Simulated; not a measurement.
# GdPd3: the cost of one run

Program: an electronic-structure code. Level of theory: DFT PBE+U (U_eff = 6 eV on Gd 4f), scalar-relativistic, plane waves, PAW. These are calculated values, not measurements.

**1. The structure to begin with**

The structure is cubic, space group Pm-3m (No. 221). The conventional cell has a = 4.080 Å, b = 4.080 Å, c = 4.080 Å, α = 90.00°, β = 90.00°, γ = 90.00°. Gd (site symmetry m-3m) has 12 Pd at 2.88 Å as nearest neighbours. Around Pd (site symmetry 4/mmm) lie 4 Gd at 2.88 Å and 8 Pd at 2.88 Å.

Structure file:

```cif
data_structure
_symmetry_space_group_name_H-M 'Pm-3m'
_symmetry_Int_Tables_number 221
_cell_length_a 4.0800
_cell_length_b 4.0800
_cell_length_c 4.0800
_cell_angle_alpha 90.000
_cell_angle_beta 90.000
_cell_angle_gamma 90.000
_cell_volume 67.92
loop_
_atom_site_label
_atom_site_type_symbol
_atom_site_symmetry_multiplicity
_atom_site_Wyckoff_symbol
_atom_site_fract_x
_atom_site_fract_y
_atom_site_fract_z
_atom_site_occupancy
Gd1 Gd 1 a 0.00000 0.00000 0.00000 1
Pd1 Pd 3 c 0.00000 0.50000 0.50000 1
```

The moments start at Gd 7.00 μB.

**2. First run, at the start cell**

File input.yaml:

```yaml
crystal:
  lattice:
    - [4.08, 0.0, 0.0]
    - [0.0, 4.08, 0.0]
    - [0.0, 0.0, 4.08]
  atoms:
    - { symbol: Gd, position: [0.0, 0.0, 0.0], spin: 7.0 }
    - { symbol: Pd, position: [0.0, 0.5, 0.5] }
    - { symbol: Pd, position: [0.5, 0.0, 0.5] }
    - { symbol: Pd, position: [0.5, 0.5, 0.0] }
basis:
  ecutwfc: 420
  ecutrho_ratio: 4
kpoints:
  mp_grid: { grid: [4, 4, 4] }
hamiltonian:
  xc: pbe
  hubbard: { sites: [{ species: Gd, l: f, u_eff: 6.0 }] }
scf:
  occupations: { method: gaussian, width: 0.05 }
output:
  forces: true
  stress: true
  eigenvalues: true
  populations: true
  hubbard: { sites: [{ species: Gd, l: f }] }
magnetization:
  spin_polarized: true
```

Command:

```console
> dft run input.yaml --threads 8 --pin off --max-ram 22528MiB --backend cpu --events-out ev --progress --plain --runs-dir out
```

What time and memory should one allow on 8 threads of Arm Neoverse V1, shared host?

About 1.9 s, with a peak of 0.52 GiB.
